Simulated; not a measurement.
# Pb3F: candidate structures, part 2 of 4

Which of 2 starting structures gives the lowest energy for Pb3F? Each is relaxed alike.

DFT PBE, scalar-relativistic, plane waves, PAW.

### Step 3. Full relaxation (candidate A)

The input, input.yaml:

```yaml
crystal:
  lattice:
    - [4.6542280241, 0.0, 0.0]
    - [0.0, 4.6542280241, 0.0]
    - [0.0, 0.0, 4.6542280241]
  atoms:
    - { symbol: Pb, position: [0.0, 0.5, 0.5] }
    - { symbol: Pb, position: [0.5, 0.0, 0.5] }
    - { symbol: Pb, position: [0.5, 0.5, 0.0] }
    - { symbol: F, position: [0.0, 0.0, 0.0] }
basis:
  ecutwfc: 420
kpoints:
  mp_grid: { grid: [10, 10, 10] }
hamiltonian:
  xc: pbe
scf:
  occupations: { method: gaussian, width: 0.1 }
output:
  forces: true
  stress: true
  eigenvalues: true
relax:
  adjacent_minimum: "off"
  f_tol: 0.01
  max_steps: 80
  cell: { stress_tol: 0.05 }
```

Launch:

```bash
dft run input.yaml --threads 1 --pin off --max-ram 2560MiB --backend cpu --events-out ev --progress --plain --runs-dir out
```

What it wrote:

```text
Warning: RAYON_NUM_THREADS=1 ignored (pool sized by the plan → 1); use --threads N
Engine: dft, aarch64-unknown-linux-gnu
Pseudopotentials: kind: paw
Pseudopotential: Pb, paw, valence charge 14, recommended cutoff 420 eV (normal), Pb.paw
Pseudopotential: F, paw, valence charge 7, recommended cutoff 420 eV (normal), F.paw
Functional definition: PBE
  parameter kappa = 0.804
  parameter beta = 0.06672455060314922
  exchange = pbe_x(kappa = kappa, mu = beta*pi^2/3)
  correlation = pbe_c(beta = beta)
Crystal: 4 atoms, lattice volume = 100.819 Å³
Basis set: ecut = 420 eV, 1935 PW (Γ), exchange–correlation on 64×64×64 points (8 copies of the dense FFT grid, shifted against one another)
Bands: 30, of which v1, the nominal top of the filled ones, is band 25 counted from 1 (24 counted from 0)
Symmetry: 48 space group operations
Space group: Pm-3m (ITA 221), of the structure as read, at distance tolerance 4.7e-5 Å
k-points: 56 of 1000
Non-local potential: Pb, projectors of the file, l = 0: 2, l = 1: 2, l = 2: 2, l = 3: 2
Non-local potential: F, projectors of the file, l = 0: 2, l = 1: 2, l = 2: 1
PAW form: soft (Blöchl's): semilocal exchange-correlation on the pseudo side does not see the compensation charge
PAW one-centre angular grid: Pb, 590 points (default); XC on 64 Gauss nodes
PAW one-centre angular grid: F, 110 points (default); XC on 64 Gauss nodes
Initial density: superposition of atomic densities (neutral atoms: chi_scale 0, normalization atom), corrected by the library's trained network
Initial wavefunctions: pseudopotential atomic-orbital guess
Functional: x = pbe(κ = 0.804, μ = 0.2195149727645171), c = pbe(β = 0.06672455060314922)
SCF iter   1: F=—  HF=-36526.631253 eV  |F-HF|=—  |Δ(HF+E_count)|=         —  Δρ=5.77e-3  dr2=5.71e-2  ethr=1.77e-3  ⟨swp⟩=8.3  Hψ=8507  notcnv=0
preconditioner: auto → Kerker (q_TF=auto, 2.419 Å⁻¹)  [metal: Δε(μ)=0.056 eV  Ē_g=15.930 eV  σ=0.100 eV  W_gap=0.31  n_scr=26 (ndim 8)  ℏωp=25.9 eV  f_vac=0.000  D(μ)=1.65/eV (n_scr^D=6)]
SCF iter   2: F=—  HF=-36526.621792 eV  |F-HF|=—  |Δ(HF+E_count)|=   9.46e-3  Δρ=3.14e-3  dr2=1.06e-2  ethr=1.17e-4  ⟨swp⟩=2.1  Hψ=3403  notcnv=0  defer=3
SCF iter   3: F=—  HF=-36526.619969 eV  |F-HF|=—  |Δ(HF+E_count)|=   1.82e-3  Δρ=1.31e-3  dr2=6.90e-3  ethr=2.17e-5  ⟨swp⟩=2.0  Hψ=2813  notcnv=0  defer=3
SCF iter   4: F=—  HF=-36526.617471 eV  |F-HF|=—  |Δ(HF+E_count)|=   2.50e-3  Δρ=4.83e-4  dr2=2.71e-4  ethr=1.41e-5  ⟨swp⟩=2.0  Hψ=2119  notcnv=0  defer=3
SCF iter   5: F=—  HF=-36526.617524 eV  |F-HF|=—  |Δ(HF+E_count)|=   5.28e-5  Δρ=2.19e-4  dr2=3.91e-5  ethr=5.52e-7  ⟨swp⟩=2.0  Hψ=3020  notcnv=0  defer=3
SCF iter   6: F=—  HF=-36526.617569 eV  |F-HF|=—  |Δ(HF+E_count)|=   4.48e-5  Δρ=3.60e-5  dr2=1.09e-6  ethr=7.98e-8  ⟨swp⟩=2.1  Hψ=2201  notcnv=0  defer=3
SCF iter   7: F=-36526.617570 eV  HF=-36526.617570 eV  |F-HF|=6.19e-8  |Δ(HF+E_count)|=   1.47e-6  Δρ=6.95e-6  dr2=3.81e-8  ethr=2.04e-10  ⟨swp⟩=7.8  Hψ=8778  notcnv=0
SCF 1 converged in 7 iterations: F = -36526.617570 eV  dr2 = 3.81e-8
relax step   1: F+E_penalty+E_count = -36526.61757021 eV  Δ(F+E_penalty+E_count) = +0.000e0 eV  max|allowed force component| = 9.654e-29 eV/Å  Δτ_max = 0.0000 Å  P = +2.073 GPa  Ω = 100.819 Å³  (7 SCF iters, dr2 threshold 1.00e-7 eV, accepted)
Crystal: 4 atoms, lattice volume = 107.833 Å³
Basis set: ecut = 420 eV, 2103 PW (Γ), exchange–correlation on 64×64×64 points (8 copies of the dense FFT grid, shifted against one another)
Initial density: handed on by an earlier stage of this run
Initial wavefunctions: those handed on with the density
iter 1 solved again at ethr=1.81e-4 eV; its pass at ethr=3.10e-3 eV (dr2=8.86e-2 eV) is discarded
SCF iter   1: F=—  HF=-36526.649082 eV  |F-HF|=—  |Δ(HF+E_count)|=         —  Δρ=7.34e-3  dr2=8.82e-2  ethr=1.81e-4  ⟨swp⟩=1.1  Hψ=10338  notcnv=0
preconditioner: auto → Kerker (q_TF=auto, 2.392 Å⁻¹)  [metal: Δε(μ)=0.074 eV  Ē_g=15.685 eV  σ=0.100 eV  W_gap=0.39  n_scr=26 (ndim 8)  ℏωp=25.0 eV  f_vac=0.000  D(μ)=1.74/eV (n_scr^D=6)]
SCF iter   2: F=—  HF=-36526.634091 eV  |F-HF|=—  |Δ(HF+E_count)|=   1.50e-2  Δρ=4.09e-3  dr2=1.29e-2  ethr=1.80e-4  ⟨swp⟩=2.0  Hψ=3221  notcnv=0
SCF iter   3: F=—  HF=-36526.631607 eV  |F-HF|=—  |Δ(HF+E_count)|=   2.48e-3  Δρ=1.58e-3  dr2=7.85e-3  ethr=2.64e-5  ⟨swp⟩=2.0  Hψ=3346  notcnv=0
SCF iter   4: F=—  HF=-36526.629216 eV  |F-HF|=—  |Δ(HF+E_count)|=   2.39e-3  Δρ=8.03e-4  dr2=1.55e-3  ethr=1.60e-5  ⟨swp⟩=1.6  Hψ=1693  notcnv=0
SCF iter   5: F=—  HF=-36526.628661 eV  |F-HF|=—  |Δ(HF+E_count)|=   5.55e-4  Δρ=2.04e-4  dr2=8.75e-5  ethr=3.16e-6  ⟨swp⟩=2.0  Hψ=2916  notcnv=0
SCF iter   6: F=—  HF=-36526.628842 eV  |F-HF|=—  |Δ(HF+E_count)|=   1.81e-4  Δρ=2.91e-5  dr2=1.66e-6  ethr=1.79e-7  ⟨swp⟩=2.0  Hψ=3034  notcnv=0
SCF iter   7: F=-36526.628843 eV  HF=-36526.628843 eV  |F-HF|=1.57e-8  |Δ(HF+E_count)|=   6.74e-7  Δρ=6.28e-6  dr2=7.12e-8  ethr=8.16e-10  ⟨swp⟩=8.8  Hψ=7316  notcnv=0
SCF 2 converged in 7 iterations: F = -36526.628843 eV  dr2 = 7.12e-8
relax step   2: F+E_penalty+E_count = -36526.62884314 eV  Δ(F+E_penalty+E_count) = -1.127e-2 eV  max|allowed force component| = 2.495e-28 eV/Å  Δτ_max = 0.0000 Å  P = -1.099 GPa  Ω = 107.833 Å³  energy of the carried Pulay correction = -5.947e-3 eV  (7 SCF iters, dr2 threshold 4.00e-7 eV, accepted)
Crystal: 4 atoms, lattice volume = 105.295 Å³
iter 1 solved again at ethr=2.59e-5 eV; its pass at ethr=3.10e-3 eV (dr2=1.27e-2 eV) is discarded
SCF iter   1: F=—  HF=-36526.642843 eV  |F-HF|=—  |Δ(HF+E_count)|=         —  Δρ=2.75e-3  dr2=1.19e-2  ethr=2.59e-5  ⟨swp⟩=1.0  Hψ=9059  notcnv=0
preconditioner: auto → Kerker (q_TF=auto, 2.402 Å⁻¹)  [metal: Δε(μ)=0.074 eV  Ē_g=15.729 eV  σ=0.100 eV  W_gap=0.38  n_scr=26 (ndim 8)  ℏωp=25.3 eV  f_vac=0.000  D(μ)=1.81/eV (n_scr^D=6)]
SCF iter   2: F=—  HF=-36526.641252 eV  |F-HF|=—  |Δ(HF+E_count)|=   1.59e-3  Δρ=1.06e-3  dr2=3.26e-3  ethr=2.42e-5  ⟨swp⟩=1.8  Hψ=1777  notcnv=0
SCF iter   3: F=—  HF=-36526.640512 eV  |F-HF|=—  |Δ(HF+E_count)|=   7.40e-4  Δρ=3.66e-4  dr2=6.30e-4  ethr=6.65e-6  ⟨swp⟩=1.6  Hψ=1721  notcnv=0
SCF iter   4: F=—  HF=-36526.640305 eV  |F-HF|=—  |Δ(HF+E_count)|=   2.07e-4  Δρ=1.41e-4  dr2=2.80e-5  ethr=1.29e-6  ⟨swp⟩=2.0  Hψ=1905  notcnv=0
SCF iter   5: F=—  HF=-36526.640447 eV  |F-HF|=—  |Δ(HF+E_count)|=   1.41e-4  Δρ=2.02e-5  dr2=3.45e-7  ethr=8.16e-10  ⟨swp⟩=5.8  Hψ=8648  notcnv=0
SCF iter   6: F=-36526.640447 eV  HF=-36526.640447 eV  |F-HF|=1.79e-8  |Δ(HF+E_count)|=   4.50e-7  Δρ=5.13e-6  dr2=3.52e-8  ethr=7.05e-10  ⟨swp⟩=2.5  Hψ=6181  notcnv=0
SCF 3 converged in 6 iterations: F = -36526.640447 eV  dr2 = 3.52e-8
relax step   3: F+E_penalty+E_count = -36526.64044719 eV  Δ(F+E_penalty+E_count) = -1.160e-2 eV  max|allowed force component| = 1.593e-28 eV/Å  Δτ_max = 0.0000 Å  P = -0.078 GPa  Ω = 105.295 Å³  energy of the carried Pulay correction = -3.841e-3 eV  (6 SCF iters, dr2 threshold 4.00e-7 eV, accepted)
Crystal: 4 atoms, lattice volume = 105.105 Å³
iter 1 solved again at ethr=1.75e-7 eV; its pass at ethr=3.10e-3 eV (dr2=8.55e-5 eV) is discarded
SCF iter   1: F=—  HF=-36526.640532 eV  |F-HF|=—  |Δ(HF+E_count)|=         —  Δρ=2.06e-4  dr2=6.59e-5  ethr=1.75e-7  ⟨swp⟩=2.0  Hψ=8638  notcnv=0
preconditioner: auto → Kerker (q_TF=auto, 2.402 Å⁻¹)  [metal: Δε(μ)=0.079 eV  Ē_g=15.747 eV  σ=0.100 eV  W_gap=0.40  n_scr=26 (ndim 8)  ℏωp=25.4 eV  f_vac=0.000  D(μ)=1.74/eV (n_scr^D=6)]
SCF iter   2: F=—  HF=-36526.640659 eV  |F-HF|=—  |Δ(HF+E_count)|=   1.26e-4  Δρ=7.62e-5  dr2=1.79e-5  ethr=1.35e-7  ⟨swp⟩=1.9  Hψ=1819  notcnv=0
SCF iter   3: F=—  HF=-36526.640657 eV  |F-HF|=—  |Δ(HF+E_count)|=   1.42e-6  Δρ=2.93e-5  dr2=4.00e-6  ethr=3.65e-8  ⟨swp⟩=1.4  Hψ=1709  notcnv=0
SCF iter   4: F=—  HF=-36526.640652 eV  |F-HF|=—  |Δ(HF+E_count)|=   5.57e-6  Δρ=1.16e-5  dr2=2.04e-7  ethr=8.16e-9  ⟨swp⟩=2.0  Hψ=1877  notcnv=0
iter 5 did not close the SCF: its close was put off for the readings that it lacked (scf_convergence_deferred on its scf_iter line)
SCF iter   5: F=-36526.640652 eV  HF=-36526.640652 eV  |F-HF|=1.83e-9  |Δ(HF+E_count)|=   1.53e-8  Δρ=1.64e-6  dr2=2.20e-9  ethr=4.17e-10  ⟨swp⟩=2.0  Hψ=3063  notcnv=0
SCF iter   6: F=-36526.640652 eV  HF=-36526.640652 eV  |F-HF|=7.28e-11  |Δ(HF+E_count)|=   2.16e-9  Δρ=3.69e-7  dr2=1.86e-10  ethr=4.50e-12  ⟨swp⟩=3.3  Hψ=6031  notcnv=0
SCF 4 converged in 6 iterations: F = -36526.640652 eV  dr2 = 1.86e-10
relax step   4: F+E_penalty+E_count = -36526.64065168 eV  Δ(F+E_penalty+E_count) = -2.045e-4 eV  max|allowed force component| = 9.138e-29 eV/Å  Δτ_max = 0.0000 Å  P = +0.003 GPa  Ω = 105.105 Å³  energy of the carried Pulay correction = -3.682e-3 eV  (6 SCF iters, dr2 threshold 1.54e-8 eV, accepted)
Initial wavefunctions: pseudopotential atomic-orbital guess (no wavefunctions were taken with the density)
iter 1 solved again at ethr=3.96e-8 eV; its pass at ethr=3.10e-3 eV (dr2=1.94e-5 eV) is discarded
SCF iter   1: F=—  HF=-36526.645198 eV  |F-HF|=—  |Δ(HF+E_count)|=         —  Δρ=2.45e-4  dr2=1.00e-5  ethr=3.96e-8  ⟨swp⟩=3.7  Hψ=13409  notcnv=0
preconditioner: auto → Kerker (q_TF=auto, 2.402 Å⁻¹)  [metal: Δε(μ)=0.079 eV  Ē_g=15.748 eV  σ=0.100 eV  W_gap=0.40  n_scr=26 (ndim 8)  ℏωp=25.4 eV  f_vac=0.000  D(μ)=1.73/eV (n_scr^D=6)]
SCF iter   2: F=—  HF=-36526.645355 eV  |F-HF|=—  |Δ(HF+E_count)|=   1.57e-4  Δρ=1.08e-4  dr2=1.59e-6  ethr=2.05e-8  ⟨swp⟩=2.0  Hψ=3020  notcnv=0
SCF iter   3: F=—  HF=-36526.645363 eV  |F-HF|=—  |Δ(HF+E_count)|=   7.45e-6  Δρ=2.33e-5  dr2=1.65e-7  ethr=3.24e-9  ⟨swp⟩=2.0  Hψ=3013  notcnv=0
SCF iter   4: F=—  HF=-36526.645363 eV  |F-HF|=—  |Δ(HF+E_count)|=   3.24e-7  Δρ=9.67e-7  dr2=1.51e-9  ethr=3.37e-10  ⟨swp⟩=2.0  Hψ=3013  notcnv=0
SCF iter   5: F=—  HF=-36526.645363 eV  |F-HF|=—  |Δ(HF+E_count)|=  1.31e-10  Δρ=2.89e-7  dr2=2.25e-10  ethr=3.08e-12  ⟨swp⟩=2.3  Hψ=2346  notcnv=0
SCF iter   6: F=-36526.645363 eV  HF=-36526.645363 eV  |F-HF|=7.28e-12  |Δ(HF+E_count)|=  4.37e-11  Δρ=8.68e-8  dr2=1.65e-11  ethr=1.00e-12  ⟨swp⟩=6.2  Hψ=6937  notcnv=0
SCF 5 converged in 6 iterations: F = -36526.645363 eV  dr2 = 1.65e-11
relax step   5: F+E_penalty+E_count = -36526.64536313 eV  Δ(F+E_penalty+E_count) = -4.711e-3 eV  max|allowed force component| = 1.500e-28 eV/Å  Δτ_max = 0.0000 Å  P = +0.081 GPa  Ω = 105.105 Å³  stress off target by 8.12e-2 GPa  SCF on the basis re-selected at this cell (its energy is not comparable with the rows above)  (6 SCF iters)
basis re-selected at this cell: Δ(F+E_penalty+E_count) = -4.711e-3 eV, ΔP = +0.078 GPa vs the last step (what re-selecting the basis moved, of the pressure what is left beyond the Pulay correction that the steps carried, after the strain that the cell walked since its last selection, with what the two solves' SCF thresholds leave and, on support functions, any second-order correction that the steps lacked; it is no measure of the basis error at this ecutwfc). This SCF's stress stands 8.12e-2 GPa from its target on what of the cell is left free (relax.cell.stress_tol is 5.00e-2 GPa) and its largest allowed force component is 1.50e-28 eV/Å (relax.f_tol is 1.00e-2 eV/Å): not within both, so this SCF does not close the relaxation
Crystal: 4 atoms, lattice volume = 105.287 Å³
iter 1 solved again at ethr=1.56e-7 eV; its pass at ethr=3.10e-3 eV (dr2=7.63e-5 eV) is discarded
SCF iter   1: F=—  HF=-36526.645135 eV  |F-HF|=—  |Δ(HF+E_count)|=         —  Δρ=1.99e-4  dr2=6.16e-5  ethr=1.56e-7  ⟨swp⟩=2.1  Hψ=8640  notcnv=0
preconditioner: auto → Kerker (q_TF=auto, 2.402 Å⁻¹)  [metal: Δε(μ)=0.079 eV  Ē_g=15.742 eV  σ=0.100 eV  W_gap=0.40  n_scr=26 (ndim 8)  ℏωp=25.3 eV  f_vac=0.000  D(μ)=1.73/eV (n_scr^D=6)]
SCF iter   2: F=—  HF=-36526.645267 eV  |F-HF|=—  |Δ(HF+E_count)|=   1.32e-4  Δρ=7.29e-5  dr2=1.64e-5  ethr=1.26e-7  ⟨swp⟩=1.9  Hψ=1824  notcnv=0
SCF iter   3: F=—  HF=-36526.645260 eV  |F-HF|=—  |Δ(HF+E_count)|=   6.32e-6  Δρ=2.75e-5  dr2=3.55e-6  ethr=3.34e-8  ⟨swp⟩=1.6  Hψ=1717  notcnv=0
SCF iter   4: F=—  HF=-36526.645259 eV  |F-HF|=—  |Δ(HF+E_count)|=   1.19e-6  Δρ=1.06e-5  dr2=1.73e-7  ethr=7.25e-9  ⟨swp⟩=2.0  Hψ=1880  notcnv=0
iter 5 did not close the SCF: its close was put off for the readings that it lacked (scf_convergence_deferred on its scf_iter line)
SCF iter   5: F=-36526.645259 eV  HF=-36526.645259 eV  |F-HF|=1.78e-9  |Δ(HF+E_count)|=   7.96e-9  Δρ=1.64e-6  dr2=2.54e-9  ethr=3.53e-10  ⟨swp⟩=2.0  Hψ=3063  notcnv=0
SCF iter   6: F=-36526.645259 eV  HF=-36526.645259 eV  |F-HF|=3.64e-11  |Δ(HF+E_count)|=   2.31e-9  Δρ=4.02e-7  dr2=2.12e-10  ethr=5.18e-12  ⟨swp⟩=3.2  Hψ=6019  notcnv=0
SCF 6 converged in 6 iterations: F = -36526.645259 eV  dr2 = 2.12e-10
relax step   6: F+E_penalty+E_count = -36526.64525904 eV  Δ(F+E_penalty+E_count) = +1.041e-4 eV  max|allowed force component| = 3.701e-29 eV/Å  Δτ_max = 0.0000 Å  P = +0.005 GPa  Ω = 105.287 Å³  energy of the carried Pulay correction = -1.532e-4 eV  (6 SCF iters, dr2 threshold 1.65e-8 eV, accepted)
iter 1 solved again at ethr=4.71e-8 eV; its pass at ethr=3.10e-3 eV (dr2=2.31e-5 eV) is discarded
SCF iter   1: F=—  HF=-36526.645318 eV  |F-HF|=—  |Δ(HF+E_count)|=         —  Δρ=1.97e-5  dr2=2.28e-8  ethr=4.71e-8  ⟨swp⟩=3.6  Hψ=13362  notcnv=0
preconditioner: auto → Kerker (q_TF=auto, 2.402 Å⁻¹)  [metal: Δε(μ)=0.079 eV  Ē_g=15.741 eV  σ=0.100 eV  W_gap=0.40  n_scr=26 (ndim 8)  ℏωp=25.3 eV  f_vac=0.000  D(μ)=1.74/eV (n_scr^D=6)]
SCF iter   2: F=—  HF=-36526.645459 eV  |F-HF|=—  |Δ(HF+E_count)|=   1.41e-4  Δρ=1.00e-5  dr2=5.75e-9  ethr=4.65e-11  ⟨swp⟩=2.9  Hψ=3253  notcnv=0
SCF iter   3: F=—  HF=-36526.645460 eV  |F-HF|=—  |Δ(HF+E_count)|=   8.78e-7  Δρ=1.07e-6  dr2=6.86e-10  ethr=1.17e-11  ⟨swp⟩=2.0  Hψ=3051  notcnv=0
SCF iter   4: F=—  HF=-36526.645460 eV  |F-HF|=—  |Δ(HF+E_count)|=   1.90e-9  Δρ=5.30e-7  dr2=1.09e-10  ethr=1.40e-12  ⟨swp⟩=2.0  Hψ=3050  notcnv=0
iter 5 did not close the SCF: its close was put off for the readings that it lacked (scf_convergence_deferred on its scf_iter line)
SCF iter   5: F=-36526.645460 eV  HF=-36526.645460 eV  |F-HF|=2.91e-11  |Δ(HF+E_count)|=  1.60e-10  Δρ=1.64e-7  dr2=1.29e-11  ethr=1.00e-12  ⟨swp⟩=1.0  Hψ=1680  notcnv=0
iter 6 did not close the SCF: its close was put off for the readings that it lacked (scf_convergence_deferred on its scf_iter line)
SCF iter   6: F=-36526.645460 eV  HF=-36526.645460 eV  |F-HF|=7.28e-12  |Δ(HF+E_count)|=  2.18e-11  Δρ=3.79e-8  dr2=1.06e-12  ethr=1.00e-12  ⟨swp⟩=1.0  Hψ=1680  notcnv=0
iter 7 did not close the SCF: its close was put off for the readings that it lacked (scf_convergence_deferred on its scf_iter line)
SCF iter   7: F=-36526.645460 eV  HF=-36526.645460 eV  |F-HF|=7.28e-12  |Δ(HF+E_count)|=  1.46e-11  Δρ=5.61e-9  dr2=2.58e-14  ethr=1.00e-12  ⟨swp⟩=1.0  Hψ=1680  notcnv=0
iter 8 did not close the SCF: its close was put off for the readings that it lacked (scf_convergence_deferred on its scf_iter line)
SCF iter   8: F=-36526.645460 eV  HF=-36526.645460 eV  |F-HF|=7.28e-12  |Δ(HF+E_count)|=  7.28e-12  Δρ=1.86e-9  dr2=2.68e-15  ethr=1.00e-12  ⟨swp⟩=1.0  Hψ=1680  notcnv=0
SCF iter   9: F=-36526.645460 eV  HF=-36526.645460 eV  |F-HF|=1.46e-11  |Δ(HF+E_count)|=    0.00e0  Δρ=5.43e-10  dr2=3.12e-16  ethr=1.00e-12  ⟨swp⟩=1.9  Hψ=4429  notcnv=0
SCF 7 converged in 9 iterations: F = -36526.645460 eV  dr2 = 3.12e-16
relax step   7: F+E_penalty+E_count = -36526.64546000 eV  Δ(F+E_penalty+E_count) = -2.010e-4 eV  max|allowed force component| = 7.885e-29 eV/Å  Δτ_max = 0.0000 Å  P = +0.006 GPa  Ω = 105.287 Å³  stress off target by 6.42e-3 GPa  SCF on the basis re-selected at this cell (its energy is not comparable with the rows above)  (9 SCF iters)
basis re-selected at this cell: Δ(F+E_penalty+E_count) = -2.010e-4 eV, ΔP = +0.001 GPa vs the last step (what re-selecting the basis moved, of the pressure what is left beyond the Pulay correction that the steps carried, after the strain that the cell walked since its last selection, with what the two solves' SCF thresholds leave and, on support functions, any second-order correction that the steps lacked; it is no measure of the basis error at this ecutwfc). This SCF's stress stands 6.42e-3 GPa from its target on what of the cell is left free (relax.cell.stress_tol is 5.00e-2 GPa) and its largest allowed force component is 7.89e-29 eV/Å (relax.f_tol is 1.00e-2 eV/Å): within both
SCF converged after 9 iterations
Free energy (F): -36526.645460 eV
Harris-Foulkes:  -36526.645460 eV  (|F-HF|=1.46e-11)
Internal energy: -36526.636781 eV  (E = F + TS)
E sigma→0 (E₀):  -36526.641120 eV
Entropy (-TS):   -0.008679 eV (-2.170 meV/atom)
Fermi energy:    9.225809 eV
--- Per-component energies (eV) ---
  E_band       = -173.847752
  E_kinetic    = 1070.110330
  E_local      = -3679.281401  (includes V_loc(G=0)·N_el)
  E_nonlocal   = 1122.381371
  E_hartree    = 1440.531671
  E_xc         = -740.814408
  E_vxc        = -497.942788  (∫ρ·V_xc dr)
  E_paw        = -31417.032761  (= ΣΔE_a)
  E_vpaw       = -1070.180781  (= ΣTr[D̂ρ^β])
  E_aug_tail   = 0.002174  (compensation charges beyond the density's cutoff)
  E_ewald      = -4322.533758
  E_smearing   = -0.008679  (= −TS)
  E_closure    = -0.000000  (closes the sum)
  Σ components = -36526.645460   (vs F -36526.645460, Δ=0.00e0)
--- Forces (eV/Å), atoms counted from 1 ---
  atom   1  Pb    -0.00000000    -0.00000000    -0.00000000
  atom   2  Pb     0.00000000    -0.00000000     0.00000000
  atom   3  Pb    -0.00000000    -0.00000000    -0.00000000
  atom   4  F      0.00000000    -0.00000000    -0.00000000
  max |Σ_I F_I| component: 7.17e-29 eV/Å
--- Stress (GPa, compression-positive) ---
        0.006416      -0.000000       0.000000
       -0.000000       0.006416       0.000000
        0.000000       0.000000       0.006416
  P = ⅓ Tr σ = 0.0064 GPa (0.064 kbar)
--- Band table (eV; the first three rows and the last of 56) ---
  k-point 0: bands = ["-11.9228", "-8.0647", "-8.0647", "-8.0647", "-8.0127", "-7.9008", "-7.9008", "-7.7100", "-7.7100", "-7.7100", "-7.6074", "-7.6074", "-7.5536", "-7.4682", "-7.4682", "-7.4682", "-1.9331", "3.1663", "3.1663", "5.7535", "5.7535", "5.7535", "7.8979", "7.8979", "7.8979", "12.5219", "12.5219", "12.5219", "13.6732", "15.4280"]
  k-point 1: bands = ["-11.9221", "-8.0628", "-8.0520", "-8.0520", "-8.0035", "-7.8993", "-7.8928", "-7.7119", "-7.7105", "-7.7105", "-7.6150", "-7.6072", "-7.5605", "-7.4839", "-7.4839", "-7.4682", "-1.8778", "2.8379", "3.1795", "5.7964", "5.7964", "5.9833", "7.9202", "7.9202", "8.0117", "12.2469", "12.3821", "12.3821", "13.8481", "14.9613"]
  k-point 2: bands = ["-11.9202", "-8.0578", "-8.0148", "-8.0148", "-7.9777", "-7.8953", "-7.8701", "-7.7171", "-7.7122", "-7.7122", "-7.6370", "-7.6067", "-7.5802", "-7.5286", "-7.5286", "-7.4682", "-1.7147", "2.1440", "3.2148", "5.9122", "5.9122", "6.3308", "7.9841", "7.9841", "8.4147", "11.6748", "12.0042", "12.0042", "13.8650", "14.5746"]
  k-point 55: bands = ["-11.9145", "-7.9476", "-7.9476", "-7.9476", "-7.9130", "-7.9130", "-7.9130", "-7.8643", "-7.6639", "-7.6639", "-7.6562", "-7.6562", "-7.6562", "-7.5264", "-7.5264", "-7.5264", "1.3789", "1.3789", "1.3789", "4.6365", "5.2789", "5.2789", "5.2789", "8.4674", "8.4674", "8.4674", "14.9845", "15.9327", "15.9327", "16.8486"]
--- Relaxed structure (5 steps of the walk, 5 accepted, 2 SCFs on fresh bases) ---
  F+E_penalty+E_count = -36526.64546000 eV   max|allowed force component| = 7.885e-29 eV/Å   (the final SCF, on the basis selected at the relaxed cell)
  cell:  # Å, volume = 105.2872 Å³
    - [4.721991602951273, 1.4444474582904267e-33, -2.1746958955372537e-33]
    - [1.1876567990387953e-33, 4.721991602951273, -1.2839532962581572e-34]
    - [-1.661114577033991e-33, -1.2839532962581572e-34, 4.721991602951273]
  atoms:
    - { symbol: Pb, position: [4.175738668604048e-36, 0.5, 0.5] }
    - { symbol: Pb, position: [0.5, -3.232829934017884e-37, 0.5] }
    - { symbol: Pb, position: [0.5, 0.5, -2.155219958241454e-37] }
    - { symbol: F, position: [-1.3497064987284128e-35, 4.63372290961094e-36, 6.46565987447326e-37] }
```

Wall time 61 s (1 thread of Arm Neoverse V2, shared host); peak memory 0.42 GiB.

The steps of the relaxation:

```
step  energy from step 1 (eV/cell)  largest force component (eV/Å)  pressure (GPa)  volume (Å³)
   1                        0.0000                          0.0000            2.07       100.82
   2                       -0.0113                          0.0000           -1.10       107.83
   3                       -0.0229                          0.0000           -0.08       105.29
   4                       -0.0231                          0.0000            0.00       105.10
   5                       -0.0278                          0.0000            0.08       105.10
   6                       -0.0277                          0.0000            0.01       105.29
   7                       -0.0279                          0.0000            0.01       105.29
```

Step 1 is the start. Steps 5, 7 each repeat the geometry before them on a plane-wave basis chosen anew, so the energy can jump there without any move.

|  | before | after | change |
| --- | --- | --- | --- |
| a (Å) | 4.654 | 4.722 | +1.5 % |
| b (Å) | 4.654 | 4.722 | +1.5 % |
| c (Å) | 4.654 | 4.722 | +1.5 % |
| volume (Å³/atom) | 25.20 | 26.32 | +4.4 % |
| shortest distance (Å) | 3.291 | 3.339 | +1.5 % |
| space group (0.01 Å) | Pm-3m | Pm-3m | same |

The run keeps the 48 symmetry operations of the start, so it could not have lowered the symmetry.

### Step 4. Candidate B: anti-AlF3 type (R-3c, No. 167)

The structure is trigonal, space group R-3c (No. 167). The conventional cell has a = 6.764 Å, b = 6.764 Å, c = 17.075 Å, α = 90.00°, β = 90.00°, γ = 120.00°. Pb (site symmetry 2) has 2 F at 2.47 Å as nearest neighbours. Around F (site symmetry -3) lie 6 Pb at 2.47 Å.

```
CELL_PARAMETERS angstrom
3.38218 1.95271 5.69182
-3.38218 1.95271 5.69182
0.00000 -3.90541 5.69182
ATOMIC_POSITIONS crystal
Pb 0.17750 0.32250 0.75000
Pb 0.75000 0.17750 0.32250
Pb 0.32250 0.75000 0.17750
Pb 0.82250 0.67750 0.25000
Pb 0.25000 0.82250 0.67750
Pb 0.67750 0.25000 0.82250
F 0.50000 0.50000 0.50000
F 0.00000 0.00000 0.00000
```

(Part 2 of 4 ends here.)
